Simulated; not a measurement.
Working through the energy of protonation at one site of BeO

With the program's Python interface.

Run as a notebook:

```python
import dft as az
import numpy as np
```

```python
GEOMETRY = """
Be    0.00000    0.00000    0.00000
O     0.00000    0.00000    1.56000
"""
```

```python
system = az.Crystal.molecule()
for line in GEOMETRY.strip().splitlines():
    symbol, *xyz = line.split()
    system = system.atom(symbol, [float(v) for v in xyz])
```

```python
job = system.calculation()
job = job.basis(gaussian="cc-pVDZ")
job = job.functional("B3LYP")
symbols = [site.symbol for site in system.cartesian_sites]
start = np.array([site.position_ang for site in system.cartesian_sites], dtype=float)
rep = job.relax(force_tolerance=0.01).run().report
end = np.array(rep["positions_ang"])
```

    

```python
# put the proton on the side away from the neighbours, slightly off axis
away = sum((end[1] - end[j]) / np.linalg.norm(end[1] - end[j]) for j in [0]) + np.array([0.15, 0.1, -0.2])
proton = end[1] + 1.0 * away / np.linalg.norm(away)
acid = az.Crystal.molecule()
for symbol, place in zip(symbols, end):
    acid = acid.atom(symbol, place.tolist())
acid = acid.atom("H", proton.tolist())
protonated = acid.calculation()
protonated = protonated.basis(gaussian="cc-pVDZ")
protonated = protonated.functional("B3LYP")
protonated = protonated.charge(1)
protonated = protonated.relax(force_tolerance=0.01, max_steps=80)
after = protonated.run().report
xyz = np.array(after["positions_ang"])
reach = np.linalg.norm(xyz[:-1] - xyz[-1], axis=1)
print(f"base {rep['free_energy_ev']:.5f} eV, protonated {after['free_energy_ev']:.5f} eV")
print(f"the proton ends {reach.min():.3f} A from {symbols[reach.argmin()]}{reach.argmin()}")
print(f"electronic proton affinity {23.060548 * (rep['free_energy_ev'] - after['free_energy_ev']):.1f} kcal/mol")
```

    base -2446.42751 eV, protonated -2456.43042 eV
    the proton ends 0.963 A from O1
    electronic proton affinity 230.7 kcal/mol

Total energies depend on the basis set; only differences at equal settings carry meaning. The proton is put on one chosen atom, which needn't be the most basic site, so the molecule's proton affinity can be higher; the ends are stationary points, not checked by frequencies, and zero-point and thermal terms count only where printed. b3lyp holds the VWN-RPA fit, as in Gaussian; the form of ORCA and Turbomole is b3lyp5. The spin state was assumed, and another may lie lower. Wall time of the script: 5.5 s on 1 thread of Arm Neoverse V2, on a shared host, peak memory 0.16 GiB.

(Lines on the test bed's own set-up are left out of the output.)
